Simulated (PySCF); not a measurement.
# C4N4Ta ([Ta(CN)4]-): the cost of one run

Programs: PySCF 2.14.0, with routines of our own; each step states its level. All values are computed. Atoms count from 0.

## 1. The system as given

9 atoms, charge -1, states of the metal's open shell are computed; geometry from: model geometry, bond lengths from ionic radii.

## 2. Ligand-field states: state-averaged CASSCF

Job settings and geometry (Å):

```
{"job": {"kind": "lf", "basis": {"metal": "x2c-TZVPall", "ligand": "x2c-SVPall"}, "nevpt": true}, "charge": -1, "metal": "Ta", "open_shell": "d2"}
Ta     0.000000     0.000000     0.000000
C      1.154700     1.154700     1.154701
N      1.827313     1.827313     1.827314
C     -1.154700    -1.154700     1.154701
N     -1.827313    -1.827313     1.827314
C     -1.154700     1.154700    -1.154701
N     -1.827313     1.827313    -1.827314
C      1.154700    -1.154700    -1.154701
N      1.827313    -1.827313    -1.827314
```

Method: state-averaged CASSCF of the metal d shell, SC-NEVPT2 on the averaged canonical orbitals, state-interaction spin-orbit coupling.

Run with:

```bash
OMP_NUM_THREADS=1 python lf_run.py task.json out
```

This one command runs all jobs of the session in turn.

**Question.** How long does this first job take on 1 thread of Arm Neoverse V2, shared host, and how much memory does it need?

About 26 s, with a peak of 0.59 GiB.
